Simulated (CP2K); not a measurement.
# CH7NSn (SMILES C[NH][SnH3]): PBE/TZV2P-MOLOPT-PBE-GTH (core potential)

Aim: the energy change on altering one bond length of CH7NSn at PBE/TZV2P-MOLOPT-PBE-GTH (core potential), from 2 runs. 

Program for the calculation: CP2K 2026.2.

## (1) The system as given

The species is CH7NSn (10 atoms), meant as a singlet with charge 0. As SMILES, `C[NH][SnH3]`. Geometry: relaxed at PBE0-D4/def2-TZVP.

Bond lengths: C1–N2 1.451 Å, N2–Sn3 2.028 Å, C1–H4 1.095 Å, C1–H5 1.094 Å, C1–H6 1.101 Å, N2–H7 1.011 Å, Sn3–H8 1.705 Å, Sn3–H9 1.706 Å, Sn3–H10 1.718 Å. Some angles: C1–N2–Sn3 118.3°, C1–N2–H7 111.0°, Sn3–N2–H7 112.3°, N2–C1–H4 110.3°, N2–C1–H5 109.7°, N2–C1–H6 115.2°, N2–Sn3–H8 106.4°, N2–Sn3–H9 105.8°, N2–Sn3–H10 112.2°, H4–C1–H5 106.6°.

## (2) A single-point energy at PBE/TZV2P-MOLOPT-PBE-GTH (core potential)

mol.inp

```
&global
   project_name mol
   run_type ENERGY
   print_level MEDIUM
&end global
&force_eval
   method QUICKSTEP
   &dft
      basis_set_file_name BASIS_MOLOPT_UZH
      potential_file_name POTENTIAL_UZH
      &qs
         method GPW
         eps_default 1.0E-10
      &end qs
      &mgrid
         cutoff 400
         rel_cutoff 50
         ngrids 4
      &end mgrid
      &poisson
         periodic NONE
         poisson_solver MULTIPOLE
      &end poisson
      &scf
         scf_guess ATOMIC
         eps_scf 1.0E-06
         max_scf 100
         added_mos 10
         &diagonalization
            algorithm STANDARD
         &end diagonalization
         &mixing
            method BROYDEN_MIXING
            alpha 0.2
            nbuffer 8
         &end mixing
      &end scf
      &xc
         &xc_functional PBE
         &end xc_functional
      &end xc
      &print
         &moments
            periodic F
            reference COM
            max_moment 1
         &end moments
         &mo ON
            energies T
            occupation_numbers T
            ndigits 6
            &each
               qs_scf 0
            &end each
            add_last NUMERIC
         &end mo
         &hirshfeld OFF
         &end hirshfeld
      &end print
   &end dft
   &subsys
      &cell
         abc 10.9 10.7 11.1
         periodic NONE
      &end cell
      &coord
         UNIT bohr
         C     -1.6977300     1.4324124    -1.6614472
         N     -0.6481761    -1.0070351    -0.9760435
         Sn     1.6956513    -1.1893936     2.0505418
         H     -3.1448822     1.2048894    -3.1231504
         H     -2.6395695     2.2697500    -0.0221098
         H     -0.3178519     2.8243847    -2.3574333
         H      0.0704868    -1.8972850    -2.5061548
         H      2.7433154    -4.2310968     2.2107906
         H     -0.0993996    -0.3694415     4.5990265
         H      4.1955699     0.8662505     1.7914604
      &end coord
      &topology
         &center_coordinates
         &end center_coordinates
      &end topology
      &kind C
         basis_set TZV2P-MOLOPT-PBE-GTH-q4
         potential GTH-PBE-q4
      &end kind
      &kind N
         basis_set TZV2P-MOLOPT-PBE-GTH-q5
         potential GTH-PBE-q5
      &end kind
      &kind Sn
         basis_set TZV2P-MOLOPT-PBE-GTH-q14
         potential GTH-PBE-q14
      &end kind
      &kind H
         basis_set TZV2P-MOLOPT-PBE-GTH-q1
         potential GTH-PBE-q1
      &end kind
   &end subsys
&end force_eval
```

Started as:

```console
$ OMP_NUM_THREADS=1 cp2k.psmp -i mol.inp > mol.out 2>&1
```

Log (excerpt; [...] marks lines left out):

```text
CP2K| version string:                                       CP2K version 2026.2
[...]
 GLOBAL| Method name                                                        CP2K
[...]
 GLOBAL| Run type                                                         ENERGY
[...]
 DFT| Spin restricted Kohn-Sham (RKS) calculation                            RKS
 DFT| Multiplicity                                                             1
[...]
 DFT| Charge                                                                   0
[...]
 FUNCTIONAL| PBE:
 QS| Method:                                                                 GPW
[...]
 QS| Density cutoff [a.u.]:                                                200.0
[...]
 QS| Relative density cutoff [a.u.]:                                        25.0
[...]
                             - Atoms:                                         10
[...]
                             - Spherical basis functions:                    197
[...]
 Number of electrons:                                                         30
[...]
     1 NoMix/Diag. 0.20E+00    1.5     1.18525807       -86.8063331640 -8.68E+01
[...]
    28 Broy./Diag. 0.20E+00    2.0     0.00000055       -87.2649356044  7.13E-07
  *** SCF run converged in    28 steps ***
[...]
  Overlap energy of the core charge distribution:               0.00000098124151
  Self energy of the core charge distribution:               -155.37930386786334
  Core Hamiltonian energy:                                     46.81333672484985
  Hartree energy:                                              36.28869691734532
  Exchange-correlation energy:                                -14.98766635996332
  Total energy:                                               -87.26493560438999
[...]
                     Mulliken Population Analysis
 #  Atom  Element  Kind  Atomic population                           Net charge
       1     C        1          3.573057                              0.426943
       2     N        2          5.560665                             -0.560665
       3     Sn       3         13.420607                              0.579393
       4     H        4          1.023293                             -0.023293
       5     H        4          1.053221                             -0.053221
       6     H        4          1.059845                             -0.059845
       7     H        4          0.987821                              0.012179
       8     H        4          1.103567                             -0.103567
       9     H        4          1.105833                             -0.105833
      10     H        4          1.112091                             -0.112091
 # Total charge                             30.000000                 -0.000000
[...]
  Dipole moment [Debye]
    X=  0.3904805E+00 Y=  0.2978466E+00 Z= -0.5961755E+00  Total=      0.7724072
 ENERGY| Total FORCE_EVAL ( QS ) energy [hartree]            -87.264935604389990
[...]
```

It took 56 s on 1 thread of Arm Neoverse V2, shared host; peak memory 1.7 GiB.

## (3) The distorted shape at the same level

qs.inp

```
&GLOBAL
   PROJECT_NAME qs
   RUN_TYPE ENERGY
   PRINT_LEVEL MEDIUM
&END

&FORCE_EVAL
   METHOD QUICKSTEP
   &DFT
      BASIS_SET_FILE_NAME BASIS_MOLOPT_UZH
      POTENTIAL_FILE_NAME POTENTIAL_UZH
      CHARGE 0
      MULTIPLICITY 1
      &QS
         METHOD GPW
         EPS_DEFAULT 1.0E-10
      &END
      &MGRID
         CUTOFF 400
         REL_CUTOFF 50
         NGRIDS 4
      &END
      &POISSON
         PERIODIC NONE
         POISSON_SOLVER MULTIPOLE
      &END
      &SCF
         SCF_GUESS ATOMIC
         EPS_SCF 1.0E-06
         MAX_SCF 40
         &OT ON
            MINIMIZER DIIS
            PRECONDITIONER FULL_ALL
         &END
         &OUTER_SCF
            EPS_SCF 1.0E-06
            MAX_SCF 8
         &END
      &END
      &XC
         &XC_FUNCTIONAL PBE
         &END
      &END
      &PRINT
         &MOMENTS
            PERIODIC F
            REFERENCE COM
            MAX_MOMENT 1
         &END
         &MO_CUBES
            NLUMO 3
            NHOMO -1
            WRITE_CUBE F
         &END
         &HIRSHFELD OFF
         &END
      &END
   &END
   &SUBSYS
      &CELL
         ABC [angstrom] 12.5 11 11.1
         PERIODIC NONE
      &END
      &COORD
         UNIT bohr
         C     -4.6976135    -1.0343454    -1.3505514
         N     -3.6480596    -3.4737928    -0.6651477
         Sn    -1.3042323    -3.6561514     2.3614377
         H     -6.1447657    -1.2618684    -2.8122545
         H     -5.6394530    -0.1970077     0.2887861
         H     -3.3177355     0.3576269    -2.0465375
         H     -2.9293967    -4.3640428    -2.1952589
         H     -0.2565681    -6.6978546     2.5216864
         H     -3.0992831    -2.8361992     4.9099223
         H      4.1955699     0.8662505     1.7914604
      &END
      &TOPOLOGY
         &CENTER_COORDINATES
         &END
      &END
      &KIND C
         BASIS_SET TZV2P-MOLOPT-PBE-GTH-q4
         POTENTIAL GTH-PBE-q4
      &END
      &KIND N
         BASIS_SET TZV2P-MOLOPT-PBE-GTH-q5
         POTENTIAL GTH-PBE-q5
      &END
      &KIND Sn
         BASIS_SET TZV2P-MOLOPT-PBE-GTH-q14
         POTENTIAL GTH-PBE-q14
      &END
      &KIND H
         BASIS_SET TZV2P-MOLOPT-PBE-GTH-q1
         POTENTIAL GTH-PBE-q1
      &END
   &END
&END
```

Started as:

```console
$ OMP_NUM_THREADS=1 cp2k.psmp -i qs.inp -o qs.out
```

Log (excerpt; [...] marks lines left out):

```text
CP2K| version string:                                       CP2K version 2026.2
[...]
 GLOBAL| Method name                                                        CP2K
[...]
 GLOBAL| Run type                                                         ENERGY
[...]
 GENERATE| WARNING:: No connections detected for Hydrogen - Atom Nr:        10 !
 GENERATE|  Preliminary Number of Bonds generated:                             0
 GENERATE|  Achieved consistency in connectivity generation.
[...]
 DFT| Spin restricted Kohn-Sham (RKS) calculation                            RKS
 DFT| Multiplicity                                                             1
[...]
 DFT| Charge                                                                   0
[...]
 FUNCTIONAL| PBE:
 QS| Method:                                                                 GPW
[...]
 QS| Density cutoff [a.u.]:                                                200.0
[...]
 QS| Relative density cutoff [a.u.]:                                        25.0
[...]
                             - Atoms:                                         10
[...]
                             - Spherical basis functions:                    197
[...]
 Number of electrons:                                                         30
[...]
     1 OT DIIS     0.15E+00    1.8     0.19131344       -83.0516981831 -8.31E+01
[...]
     9 OT DIIS     0.15E+00    1.9     0.00000084       -87.1426090865 -1.67E-09
  *** SCF run converged in     9 steps ***
[...]
  Overlap energy of the core charge distribution:               0.00000096296053
  Self energy of the core charge distribution:               -155.37930386786334
  Core Hamiltonian energy:                                     46.65820224070542
  Hartree energy:                                              36.43417217967500
  Exchange-correlation energy:                                -14.85568060193044
  Total energy:                                               -87.14260908645284
[...]
  Dipole moment [Debye]
    X= -0.2925397E+01 Y= -0.1491464E+01 Z= -0.1206342E+01  Total=      3.4982388
[...]
 WARNING : did not converge in ot_eigensolver
 number of iterations          299  exceeded maximum
 current gradient / target gradient   3.4992051669397719E-004  /    1.0000000000000001E-005
[...]
 HOMO - LUMO gap [eV] :    0.815219
 ENERGY| Total FORCE_EVAL ( QS ) energy [hartree]            -87.142609086452836
[...]
```

It took 96 s on 1 thread of Arm Neoverse V2, shared host; peak memory 1.1 GiB.

## (4) Results

At PBE/TZV2P-MOLOPT-PBE-GTH (core potential):

```
                                                           quantity         value
                                          first shape: total energy  -87.26494 Eh
                                         first shape: dipole moment        0.77 D
                                           first shape: HOMO energy      -5.13 eV
                                           first shape: LUMO energy      -0.74 eV
                                         first shape: HOMO–LUMO gap       4.39 eV
                                      distorted shape: total energy  -87.14261 Eh
                                     distorted shape: dipole moment        3.50 D
                                       distorted shape: HOMO energy      -4.93 eV
                                       distorted shape: LUMO energy      -4.12 eV
                                     distorted shape: HOMO–LUMO gap       0.82 eV
energy change with the Sn3–H10 bond stretched from 1.718 to 3.780 Å      3.329 eV
```

**Reading.** One bond (distorted shape) is far stretched, which a spin-restricted single reference describes badly; a broken-symmetry solution may lie lower. With the Sn3–H10 bond stretched from 1.718 to 3.780 Å the energy rises by 3.33 eV (321 kJ/mol). The first shape isn't relaxed at this level, so the change isn't measured from a minimum. A restricted reference can't describe the breaking bond well at this length.
